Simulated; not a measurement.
# HfZrGe4: a trial structure relaxed, part 2 of 2

Aim: relax a trial structure of HfZrGe4 and see where it ends.

DFT PBE, scalar-relativistic, plane waves, PAW.

### 5 Full relaxation

The end of the coarse run is made exact in the group found at a tolerance of 0.06 Å and reduced to its primitive cell.

The input, input.yaml:

```yaml
crystal:
  lattice:
    - [0.0, 3.8381535878, 3.8381535878]
    - [3.8381535878, 0.0, 3.8381535878]
    - [3.8381535878, 3.8381535878, 0.0]
  atoms:
    - { symbol: Zr, position: [0.25, 0.25, 0.25] }
    - { symbol: Hf, position: [0.0, 0.0, 0.0] }
    - { symbol: Ge, position: [0.625517203, 0.625517203, 0.123448391] }
    - { symbol: Ge, position: [0.625517203, 0.123448391, 0.625517203] }
    - { symbol: Ge, position: [0.123448391, 0.625517203, 0.625517203] }
    - { symbol: Ge, position: [0.625517203, 0.625517203, 0.625517203] }
basis:
  ecutwfc: 420
kpoints:
  mp_grid: { grid: [8, 8, 8] }
hamiltonian:
  xc: pbe
scf:
  occupations: { method: gaussian, width: 0.1 }
output:
  forces: true
  stress: true
  eigenvalues: true
  write_density: true
  write_potential: true
  elf: true
  volumetric_format: npy
relax:
  adjacent_minimum: "off"
  f_tol: 0.01
  max_steps: 80
  cell: { stress_tol: 0.05 }
```

The run is started by

```console
$ dft run input.yaml --threads 1 --pin off --max-ram 2560MiB --backend cpu --events-out ev --progress --plain --runs-dir out
```

Standard output:

```text
Warning: RAYON_NUM_THREADS=1 ignored (pool sized by the plan → 1); use --threads N
Engine: dft, x86_64-unknown-linux-gnu
Pseudopotentials: kind: paw
Pseudopotential: Zr, paw, valence charge 12, recommended cutoff 420 eV (normal), Zr.paw
Pseudopotential: Hf, paw, valence charge 26, recommended cutoff 420 eV (normal), Hf.paw
Pseudopotential: Ge, paw, valence charge 14, recommended cutoff 420 eV (normal), Ge.paw
Functional definition: PBE
  parameter kappa = 0.804
  parameter beta = 0.06672455060314922
  exchange = pbe_x(kappa = kappa, mu = beta*pi^2/3)
  correlation = pbe_c(beta = beta)
Crystal: 6 atoms, lattice volume = 113.083 Å³
Basis set: ecut = 420 eV, 2229 PW (Γ), exchange–correlation on 80×80×80 points (8 copies of the dense FFT grid, shifted against one another)
Bands: 57, of which v1, the nominal top of the filled ones, is band 47 counted from 1 (46 counted from 0)
Symmetry: 24 space group operations
Space group: F-43m (ITA 216), of the structure as read, at distance tolerance 4.8e-5 Å
k-points: 29 of 512 (time reversal used)
Non-local potential: Zr, projectors of the file, l = 0: 3, l = 1: 2, l = 2: 2, l = 3: 2
Non-local potential: Hf, projectors of the file, l = 0: 3, l = 1: 2, l = 2: 2, l = 3: 3
Non-local potential: Ge, projectors of the file, l = 0: 2, l = 1: 2, l = 2: 3, l = 3: 1
PAW form: soft (Blöchl's): semilocal exchange-correlation on the pseudo side does not see the compensation charge
PAW one-centre angular grid: Zr, 590 points (default); XC on 64 Gauss nodes
PAW one-centre angular grid: Hf, 590 points (default); XC on 64 Gauss nodes
PAW one-centre angular grid: Ge, 590 points (default); XC on 64 Gauss nodes
Initial density: superposition of atomic densities (neutral atoms: chi_scale 0, normalization atom), corrected by the library's trained network
Initial wavefunctions: pseudopotential atomic-orbital guess
Functional: x = pbe(κ = 0.804, μ = 0.2195149727645171), c = pbe(β = 0.06672455060314922)
SCF iter   1: F=—  HF=-37084.770647 eV  |F-HF|=—  |Δ(HF+E_count)|=         —  Δρ=3.82e-3  dr2=4.03e-2  ethr=1.77e-3  ⟨swp⟩=5.7  Hψ=5163  notcnv=0
preconditioner: auto → Kerker (q_TF=auto, 2.646 Å⁻¹)  [metal: Δε(μ)=0.034 eV  Ē_g=20.415 eV  σ=0.100 eV  W_gap=0.18  n_scr=26 (ndim 8)  ℏωp=33.1 eV  f_vac=0.000  D(μ)=6.41/eV (n_scr^D=58)]
SCF iter   2: F=—  HF=-37084.765950 eV  |F-HF|=—  |Δ(HF+E_count)|=   4.70e-3  Δρ=1.99e-3  dr2=9.05e-3  ethr=4.29e-5  ⟨swp⟩=1.2  Hψ=1919  notcnv=0
SCF iter   3: F=—  HF=-37084.764846 eV  |F-HF|=—  |Δ(HF+E_count)|=   1.10e-3  Δρ=6.45e-4  dr2=5.42e-4  ethr=9.63e-6  ⟨swp⟩=2.0  Hψ=2106  notcnv=0
SCF iter   4: F=—  HF=-37084.764416 eV  |F-HF|=—  |Δ(HF+E_count)|=   4.30e-4  Δρ=3.60e-4  dr2=1.76e-4  ethr=5.76e-7  ⟨swp⟩=2.0  Hψ=2930  notcnv=0
SCF iter   5: F=—  HF=-37084.764388 eV  |F-HF|=—  |Δ(HF+E_count)|=   2.82e-5  Δρ=9.90e-5  dr2=1.05e-5  ethr=1.87e-7  ⟨swp⟩=2.0  Hψ=2777  notcnv=0
SCF iter   6: F=—  HF=-37084.764369 eV  |F-HF|=—  |Δ(HF+E_count)|=   1.91e-5  Δρ=3.17e-5  dr2=1.31e-6  ethr=1.12e-8  ⟨swp⟩=2.0  Hψ=2899  notcnv=0
SCF iter   7: F=—  HF=-37084.764368 eV  |F-HF|=—  |Δ(HF+E_count)|=   4.42e-7  Δρ=1.55e-5  dr2=2.17e-7  ethr=1.39e-9  ⟨swp⟩=2.0  Hψ=2930  notcnv=0
SCF iter   8: F=-37084.764368 eV  HF=-37084.764368 eV  |F-HF|=6.85e-9  |Δ(HF+E_count)|=  2.47e-10  Δρ=2.48e-6  dr2=8.08e-9  ethr=1.06e-10  ⟨swp⟩=11.7  Hψ=10116  notcnv=0
SCF 1 converged in 8 iterations: F = -37084.764368 eV  dr2 = 8.08e-9
relax step   1: F+E_penalty+E_count = -37084.76436820 eV  Δ(F+E_penalty+E_count) = +0.000e0 eV  max|allowed force component| = 3.817e-2 eV/Å  Δτ_max = 0.0000 Å  P = -0.133 GPa  Ω = 113.083 Å³  (8 SCF iters, dr2 threshold 1.00e-7 eV, accepted)
Crystal: 6 atoms, lattice volume = 112.817 Å³
Initial density: handed on by an earlier stage of this run
Initial wavefunctions: those handed on with the density
iter 1 solved again at ethr=3.02e-7 eV; its pass at ethr=3.10e-3 eV (dr2=2.84e-4 eV) is discarded
SCF iter   1: F=—  HF=-37084.765112 eV  |F-HF|=—  |Δ(HF+E_count)|=         —  Δρ=3.59e-4  dr2=2.70e-4  ethr=3.02e-7  ⟨swp⟩=2.0  Hψ=6699  notcnv=0
preconditioner: auto → Kerker (q_TF=auto, 2.647 Å⁻¹)  [metal: Δε(μ)=0.032 eV  Ē_g=20.398 eV  σ=0.100 eV  W_gap=0.18  n_scr=26 (ndim 8)  ℏωp=33.2 eV  f_vac=0.000  D(μ)=6.19/eV (n_scr^D=58)]
SCF iter   2: F=—  HF=-37084.765088 eV  |F-HF|=—  |Δ(HF+E_count)|=   2.40e-5  Δρ=2.17e-4  dr2=9.77e-5  ethr=2.87e-7  ⟨swp⟩=1.1  Hψ=1658  notcnv=0
SCF iter   3: F=—  HF=-37084.765058 eV  |F-HF|=—  |Δ(HF+E_count)|=   3.00e-5  Δρ=4.67e-5  dr2=3.07e-6  ethr=1.04e-7  ⟨swp⟩=2.8  Hψ=2684  notcnv=0
SCF iter   4: F=—  HF=-37084.765053 eV  |F-HF|=—  |Δ(HF+E_count)|=   4.99e-6  Δρ=2.05e-5  dr2=7.72e-7  ethr=3.27e-9  ⟨swp⟩=2.0  Hψ=3016  notcnv=0
SCF iter   5: F=—  HF=-37084.765053 eV  |F-HF|=—  |Δ(HF+E_count)|=   4.60e-8  Δρ=6.80e-6  dr2=8.03e-8  ethr=8.22e-10  ⟨swp⟩=2.0  Hψ=2241  notcnv=0
SCF iter   6: F=-37084.765053 eV  HF=-37084.765053 eV  |F-HF|=5.36e-9  |Δ(HF+E_count)|=   7.68e-8  Δρ=3.47e-6  dr2=1.01e-8  ethr=8.54e-11  ⟨swp⟩=8.1  Hψ=9553  notcnv=0
SCF 2 converged in 6 iterations: F = -37084.765053 eV  dr2 = 1.01e-8
relax step   2: F+E_penalty+E_count = -37084.76505311 eV  Δ(F+E_penalty+E_count) = -6.849e-4 eV  max|allowed force component| = 2.730e-3 eV/Å  Δτ_max = 0.0040 Å  P = +0.063 GPa  Ω = 112.817 Å³  energy of the carried Pulay correction = +5.600e-5 eV  (6 SCF iters, dr2 threshold 9.10e-8 eV, accepted)
Crystal: 6 atoms, lattice volume = 112.914 Å³
iter 1 solved again at ethr=3.37e-8 eV; its pass at ethr=3.10e-3 eV (dr2=3.17e-5 eV) is discarded
SCF iter   1: F=—  HF=-37084.765067 eV  |F-HF|=—  |Δ(HF+E_count)|=         —  Δρ=8.99e-5  dr2=2.97e-5  ethr=3.37e-8  ⟨swp⟩=2.0  Hψ=6397  notcnv=0
preconditioner: auto → Kerker (q_TF=auto, 2.646 Å⁻¹)  [metal: Δε(μ)=0.031 eV  Ē_g=20.400 eV  σ=0.100 eV  W_gap=0.17  n_scr=26 (ndim 8)  ℏωp=33.2 eV  f_vac=0.000  D(μ)=6.22/eV (n_scr^D=58)]
SCF iter   2: F=—  HF=-37084.765054 eV  |F-HF|=—  |Δ(HF+E_count)|=   1.22e-5  Δρ=5.35e-5  dr2=1.04e-5  ethr=3.16e-8  ⟨swp⟩=1.2  Hψ=1663  notcnv=0
SCF iter   3: F=—  HF=-37084.765050 eV  |F-HF|=—  |Δ(HF+E_count)|=   4.58e-6  Δρ=1.38e-5  dr2=2.76e-7  ethr=1.11e-8  ⟨swp⟩=2.3  Hψ=2128  notcnv=0
SCF iter   4: F=—  HF=-37084.765051 eV  |F-HF|=—  |Δ(HF+E_count)|=   1.01e-6  Δρ=5.30e-6  dr2=2.15e-8  ethr=2.93e-10  ⟨swp⟩=2.0  Hψ=3024  notcnv=0
SCF iter   5: F=—  HF=-37084.765051 eV  |F-HF|=—  |Δ(HF+E_count)|=   4.71e-9  Δρ=1.61e-6  dr2=3.31e-9  ethr=2.29e-11  ⟨swp⟩=2.0  Hψ=3001  notcnv=0
SCF iter   6: F=-37084.765051 eV  HF=-37084.765051 eV  |F-HF|=6.40e-10  |Δ(HF+E_count)|=   2.21e-9  Δρ=8.00e-7  dr2=8.09e-10  ethr=3.52e-12  ⟨swp⟩=6.3  Hψ=8318  notcnv=0
SCF 3 converged in 6 iterations: F = -37084.765051 eV  dr2 = 8.09e-10
relax step   3: F+E_penalty+E_count = -37084.76505073 eV  Δ(F+E_penalty+E_count) = +2.384e-6 eV  max|allowed force component| = 6.718e-4 eV/Å  Δτ_max = 0.0004 Å  P = -0.012 GPa  Ω = 112.914 Å³  energy of the carried Pulay correction = +3.556e-5 eV  (6 SCF iters, dr2 threshold 9.91e-9 eV, accepted)
Initial wavefunctions: pseudopotential atomic-orbital guess (no wavefunctions were taken with the density)
iter 1 solved again at ethr=2.32e-8 eV; its pass at ethr=3.10e-3 eV (dr2=2.18e-5 eV) is discarded
SCF iter   1: F=—  HF=-37084.765050 eV  |F-HF|=—  |Δ(HF+E_count)|=         —  Δρ=9.15e-7  dr2=7.29e-10  ethr=2.32e-8  ⟨swp⟩=3.2  Hψ=9763  notcnv=0
eigensolver tolerance schedule: the retry pair's looser diagonalisation over-reported the residual by 29902.49 of it (diagonalisation noise at 0.29 of the residual, at the tolerance the schedule requests for it); recorded, not acted on — ethr = c·dr2/N_el stays at c = 1.0e-1
preconditioner: auto → Kerker (q_TF=auto, 2.646 Å⁻¹)  [metal: Δε(μ)=0.031 eV  Ē_g=20.399 eV  σ=0.100 eV  W_gap=0.17  n_scr=26 (ndim 8)  ℏωp=33.2 eV  f_vac=0.000  D(μ)=6.22/eV (n_scr^D=58)]
SCF iter   2: F=—  HF=-37084.765040 eV  |F-HF|=—  |Δ(HF+E_count)|=   1.01e-5  Δρ=5.95e-7  dr2=3.35e-10  ethr=1.00e-12  ⟨swp⟩=3.0  Hψ=4273  notcnv=0
SCF iter   3: F=—  HF=-37084.765040 eV  |F-HF|=—  |Δ(HF+E_count)|=  2.91e-11  Δρ=3.22e-7  dr2=1.18e-10  ethr=1.00e-12  ⟨swp⟩=2.0  Hψ=1856  notcnv=0
iter 4 did not close the SCF: its close was put off for the readings that it lacked (scf_convergence_deferred on its scf_iter line)
SCF iter   4: F=-37084.765040 eV  HF=-37084.765040 eV  |F-HF|=2.91e-11  |Δ(HF+E_count)|=  1.46e-11  Δρ=1.19e-7  dr2=1.45e-11  ethr=1.00e-12  ⟨swp⟩=2.0  Hψ=1682  notcnv=0
iter 5 did not close the SCF: its close was put off for the readings that it lacked (scf_convergence_deferred on its scf_iter line)
SCF iter   5: F=-37084.765040 eV  HF=-37084.765040 eV  |F-HF|=1.46e-11  |Δ(HF+E_count)|=  1.46e-11  Δρ=3.39e-8  dr2=1.40e-12  ethr=1.00e-12  ⟨swp⟩=1.0  Hψ=1653  notcnv=0
iter 6 did not close the SCF: its close was put off for the readings that it lacked (scf_convergence_deferred on its scf_iter line)
SCF iter   6: F=-37084.765040 eV  HF=-37084.765040 eV  |F-HF|=1.46e-11  |Δ(HF+E_count)|=    0.00e0  Δρ=2.29e-8  dr2=6.08e-13  ethr=1.00e-12  ⟨swp⟩=1.0  Hψ=1653  notcnv=0
iter 7 did not close the SCF: its close was put off for the readings that it lacked (scf_convergence_deferred on its scf_iter line)
SCF iter   7: F=-37084.765040 eV  HF=-37084.765040 eV  |F-HF|=1.46e-11  |Δ(HF+E_count)|=    0.00e0  Δρ=1.10e-8  dr2=1.33e-13  ethr=1.00e-12  ⟨swp⟩=1.0  Hψ=1653  notcnv=0
SCF iter   8: F=-37084.765040 eV  HF=-37084.765040 eV  |F-HF|=1.46e-11  |Δ(HF+E_count)|=  1.46e-11  Δρ=5.96e-9  dr2=4.50e-14  ethr=1.00e-12  ⟨swp⟩=3.0  Hψ=5281  notcnv=0
SCF 4 converged in 8 iterations: F = -37084.765040 eV  dr2 = 4.50e-14
relax step   4: F+E_penalty+E_count = -37084.76504006 eV  Δ(F+E_penalty+E_count) = +1.067e-5 eV  max|allowed force component| = 6.712e-4 eV/Å  Δτ_max = 0.0000 Å  P = -0.012 GPa  Ω = 112.914 Å³  stress off target by 1.24e-2 GPa  SCF on the basis re-selected at this cell (its energy is not comparable with the rows above)  (8 SCF iters)
basis re-selected at this cell: Δ(F+E_penalty+E_count) = +1.067e-5 eV, ΔP = -0.000 GPa vs the last step (what re-selecting the basis moved, of the pressure what is left beyond the Pulay correction that the steps carried, after the strain that the cell walked since its last selection, with what the two solves' SCF thresholds leave and, on support functions, any second-order correction that the steps lacked; it is no measure of the basis error at this ecutwfc). This SCF's stress stands 1.24e-2 GPa from its target on what of the cell is left free (relax.cell.stress_tol is 5.00e-2 GPa) and its largest allowed force component is 6.71e-4 eV/Å (relax.f_tol is 1.00e-2 eV/Å): within both
SCF converged after 8 iterations
Free energy (F): -37084.765040 eV
Harris-Foulkes:  -37084.765040 eV  (|F-HF|=1.46e-11)
Internal energy: -37084.733954 eV  (E = F + TS)
E sigma→0 (E₀):  -37084.749497 eV
Entropy (-TS):   -0.031086 eV (-5.181 meV/atom)
Fermi energy:    14.871663 eV
--- Per-component energies (eV) ---
  E_band       = -467.217669
  E_kinetic    = 1200.313710
  E_local      = -14608.219816  (includes V_loc(G=0)·N_el)
  E_nonlocal   = 503.585883
  E_hartree    = 6523.621668
  E_xc         = -765.449950
  E_vxc        = -717.506103  (∫ρ·V_xc dr)
  E_paw        = -17952.551160  (= ΣΔE_a)
  E_vpaw       = 107.364077  (= ΣTr[D̂ρ^β])
  E_aug_tail   = 0.001235  (compensation charges beyond the density's cutoff)
  E_ewald      = -11986.035523
  E_smearing   = -0.031086  (= −TS)
  E_closure    = 0.000000  (closes the sum)
  Σ components = -37084.765040   (vs F -37084.765040, Δ=0.00e0)
--- Forces (eV/Å), atoms counted from 1 ---
  atom   1  Zr     0.00000000    -0.00000000    -0.00000000
  atom   2  Hf    -0.00000000    -0.00000000    -0.00000000
  atom   3  Ge    -0.00067123    -0.00067123     0.00067123
  atom   4  Ge    -0.00067123     0.00067123    -0.00067123
  atom   5  Ge     0.00067123    -0.00067123    -0.00067123
  atom   6  Ge     0.00067123     0.00067123     0.00067123
  max |Σ_I F_I| component: 1.06e-16 eV/Å
--- Stress (GPa, compression-positive) ---
       -0.012409       0.000000       0.000000
        0.000000      -0.012409      -0.000000
        0.000000      -0.000000      -0.012409
  P = ⅓ Tr σ = -0.0124 GPa (-0.124 kbar)
--- Band table (eV; the first three rows and the last of 29) ---
  k-point 0: bands = ["-47.9005", "-34.4934", "-16.5276", "-16.5276", "-16.5276", "-12.5299", "-12.5299", "-12.5299", "-10.1892", "-10.1021", "-10.1021", "-10.1021", "-10.0864", "-10.0864", "-9.9510", "-9.9510", "-9.9510", "-9.9264", "-9.9264", "-9.9264", "-9.9057", "-9.9057", "-9.9057", "-9.8966", "-9.8966", "-9.8347", "-9.8347", "-9.8347", "1.6003", "2.1040", "2.1040", "2.1040", "2.1173", "2.1173", "2.1173", "2.1351", "8.1291", "8.1291", "8.1291", "8.2584", "10.2243", "10.2243", "10.2243", "10.9538", "10.9538", "13.7055", "15.4101", "15.4101", "15.4101", "17.3272", "17.3272", "18.3576", "18.3576", "18.3576", "18.9318", "18.9318", "18.9318"]
  k-point 1: bands = ["-47.9005", "-34.4934", "-16.5277", "-16.5277", "-16.5277", "-12.5305", "-12.5297", "-12.5297", "-10.1824", "-10.1001", "-10.0977", "-10.0977", "-10.0814", "-10.0814", "-9.9522", "-9.9493", "-9.9493", "-9.9341", "-9.9271", "-9.9271", "-9.9081", "-9.9081", "-9.9058", "-9.8974", "-9.8974", "-9.8423", "-9.8423", "-9.8347", "1.7066", "2.1039", "2.1042", "2.1042", "2.1171", "2.1171", "2.1173", "2.1363", "6.9626", "7.9849", "7.9849", "9.1046", "10.3804", "10.3804", "10.4764", "11.1721", "11.1721", "14.1744", "15.2723", "15.3439", "15.3439", "17.1717", "17.1717", "17.5140", "17.7988", "17.7988", "19.0761", "19.0761", "19.4086"]
  k-point 2: bands = ["-47.9005", "-34.4934", "-16.5282", "-16.5279", "-16.5279", "-12.5316", "-12.5293", "-12.5293", "-10.1659", "-10.0927", "-10.0926", "-10.0926", "-10.0607", "-10.0607", "-9.9607", "-9.9502", "-9.9447", "-9.9447", "-9.9316", "-9.9316", "-9.9149", "-9.9149", "-9.9059", "-9.8985", "-9.8985", "-9.8622", "-9.8622", "-9.8347", "2.0007", "2.1040", "2.1046", "2.1046", "2.1167", "2.1167", "2.1173", "2.1484", "5.8001", "7.7150", "7.7150", "9.1350", "10.6572", "10.6572", "11.6842", "11.7981", "11.7981", "14.4548", "15.1418", "15.1418", "15.4094", "16.5757", "16.5757", "17.1878", "17.4227", "17.4227", "18.9386", "18.9386", "19.3568"]
  k-point 28: bands = ["-47.9005", "-34.4934", "-16.5300", "-16.5293", "-16.5268", "-12.5330", "-12.5294", "-12.5281", "-10.0860", "-10.0834", "-10.0733", "-10.0731", "-10.0084", "-10.0072", "-9.9943", "-9.9916", "-9.9481", "-9.9472", "-9.9415", "-9.9404", "-9.9222", "-9.9221", "-9.9104", "-9.9094", "-9.9036", "-9.9028", "-9.8827", "-9.8826", "2.1041", "2.1044", "2.1051", "2.1159", "2.1163", "2.1164", "2.1301", "3.5804", "3.6495", "6.7141", "6.8005", "10.8536", "11.1899", "11.3369", "11.4195", "13.7247", "13.7394", "14.6331", "14.6556", "14.7104", "14.7696", "15.7629", "15.8494", "17.4104", "17.5262", "17.5371", "17.5804", "18.2995", "18.5681"]
--- Relaxed structure (3 steps of the walk, 3 accepted, 1 SCFs on fresh bases) ---
  F+E_penalty+E_count = -37084.76504006 eV   max|allowed force component| = 6.712e-4 eV/Å   (the final SCF, on the basis selected at the relaxed cell)
  cell:  # Å, volume = 112.9137 Å³
    - [-1.592303760279872e-33, 3.836238559536305, 3.836238559536305]
    - [3.836238559536305, -1.5286116098686768e-33, 3.836238559536305]
    - [3.836238559536305, 3.836238559536305, -2.7515008977636187e-33]
  atoms:
    - { symbol: Zr, position: [0.24999999999999997, 0.24999999999999997, 0.24999999999999997] }
    - { symbol: Hf, position: [5.717604522399606e-35, -2.118601068880677e-20, 4.2129717533470784e-35] }
    - { symbol: Ge, position: [0.6251877924294145, 0.6251877924294145, 0.12443662271175648] }
    - { symbol: Ge, position: [0.6251877924294145, 0.12443662271175648, 0.6251877924294145] }
    - { symbol: Ge, position: [0.12443662271175648, 0.6251877924294145, 0.6251877924294145] }
    - { symbol: Ge, position: [0.6251877924294145, 0.6251877924294145, 0.6251877924294145] }
```

Wall time 2.5 min (1 thread of Intel Xeon at 2.50GHz (Skylake/Cascade Lake), shared host); peak memory 0.52 GiB.

Relaxation path:

```csv
step,E - E(step 1) (eV/cell),largest force component (eV/Å),pressure (GPa),volume (Å³)
1,0.0000,0.0382,-0.13,113.08
2,-0.0007,0.0027,0.06,112.82
3,-0.0007,0.0007,-0.01,112.91
4,-0.0007,0.0007,-0.01,112.91
```

Step 1 is the start. Step 4 repeats the geometry before it on a plane-wave basis chosen anew for that cell, so its energy need not be comparable with the rows above.

Lengths and angles in the start's conventional setting:

|  | before | after | change |
| --- | --- | --- | --- |
| a (Å) | 7.676 | 7.672 | 0.0 % |
| b (Å) | 7.676 | 7.672 | 0.0 % |
| c (Å) | 7.676 | 7.672 | 0.0 % |
| volume (Å³/atom) | 18.85 | 18.82 | -0.1 % |
| shortest distance (Å) | 2.703 | 2.709 | +0.2 % |
| space group (0.01 Å) | F-43m | F-43m | same |

Forces and stress were held to the start's 24 operations: a distortion of lower symmetry was not tested.

Axes a, b and c in the maps are those of this run's conventional cell (a, b, c = 7.672, 7.672, 7.672 Å).

Density in a lattice plane of the grid's cell (edges 7.67 and 7.67 Å, at 0.125 of the third edge), which holds Ge.

Values in e/Å³, 12 rows by 12 columns:
```
0.32 0.22 0.16 0.15 0.15 0.17 0.39 7.61 7.73 0.38 0.16 0.19
0.15 0.16 0.22 0.30 0.19 0.15 0.38 7.73 7.83 0.39 0.18 0.16
0.21 0.15 0.30 0.64 0.30 0.15 0.21 0.38 0.39 0.29 0.39 0.38
0.38 0.15 0.19 0.30 0.22 0.16 0.15 0.16 0.18 0.39 7.83 7.73
0.39 0.17 0.15 0.15 0.16 0.22 0.32 0.19 0.16 0.38 7.73 7.61
0.29 0.39 0.38 0.21 0.15 0.32 0.81 0.32 0.15 0.21 0.38 0.39
0.39 7.61 7.73 0.38 0.16 0.19 0.32 0.22 0.16 0.15 0.15 0.17
0.38 7.73 7.83 0.39 0.18 0.16 0.15 0.16 0.22 0.30 0.19 0.15
0.21 0.38 0.39 0.29 0.39 0.38 0.21 0.15 0.30 0.64 0.30 0.15
0.15 0.16 0.18 0.39 7.83 7.73 0.38 0.15 0.19 0.30 0.22 0.16
0.32 0.19 0.16 0.38 7.73 7.61 0.39 0.17 0.15 0.15 0.16 0.22
0.81 0.32 0.15 0.21 0.38 0.39 0.29 0.39 0.38 0.21 0.15 0.32
```
Columns run along the first of these edges and rows up along the second, over one cell in 12 and 12 even steps from the bottom left corner. Atoms in the plane (fractional): Ge at (0.37, 0.13), Ge at (0.87, 0.63), Ge at (0.13, 0.37), Ge at (0.63, 0.87).

ELF in the same plane.

Ten even steps from ' ' (0.04) to '@' (0.49):
```
------==############**######++--++%%@@%%++::..::
::--++%%%%++--------++####++      ++%%%%++--::..
==**%%%%++--::....::==%%%%++      ++####++====--
####**==--==++==::::==%%@@%%++--++######**######
@@##==::--++##++--::==##@@@@%%####%%%%%%####%%@@
@@%%==::::==++==--==**##########**######++--++%%
%%%%==::....::--++%%%%**==--====++####++      ++
####++--------++%%%%++--::..::--++%%%%++      ++
####**######**####==------::..::++%%@@%%++--++##
%%%%##%%%%@@@@##++::::==++--::::++##@@@@%%%%##%%
####++--++%%@@%%++::..::------==############**##
##++      ++%%%%++--::..::--++%%%%++--------++##
%%++      ++####++====--==**%%%%++--::....::==%%
@@%%++--++######**##########**==--==++==::::==%%
@@@@%%####%%%%%%####%%@@@@##==::--++##++--::==##
########**######++--++%%@@%%==::::==++==--==**##
==--====++####++      ++%%%%==::....::--++%%%%**
::..::--++%%%%++      ++####++--------++%%%%++--
--::..::++%%@@%%++--++######**######**####==----
++--::::++##@@@@%%%%##%%%%%%##%%%%@@@@##++::::==
```
Columns run along the first of these edges and rows up along the second, over one cell in 24 and 20 even steps from the bottom left corner. Atoms in the plane (fractional): Ge at (0.37, 0.13), Ge at (0.87, 0.63), Ge at (0.13, 0.37), Ge at (0.63, 0.87).

Both are smooth fields of the valence electrons: close to the nuclei they are not physical.

Outside the cores ELF peaks at 0.51 on the Ge–Zr line, 1.2 Å from Ge; 0.51 on the Ge–Hf line, 1.2 Å from Ge.

### 6 Outcome

The summary covers parts 1 to 2. Changes of volume or cell count from the first structure of part 1.

| quantity | value |
| --- | --- |
| symmetry at the end (tolerance 0.05 Å) | space group F-43m (No. 216) |
| conventional cell | a = 7.672 Å, b = 7.672 Å, c = 7.672 Å, α = 90.00°, β = 90.00°, γ = 90.00° |
| volume | 18.82 Å³/atom |
| energy over the elements | +0.06 eV/atom |
| gap on the mesh | none (metal) |

In words: The space group F-43m (No. 216) is kept, and the volume per atom grows by 4.9 % from the first guess. The formation energy is positive, so the separate elements lie lower. No finished test with a distortion of lower symmetry is shown, so the end may be a saddle point. Spin-orbit coupling is left out for Hf. Other magnetic orders were not searched.
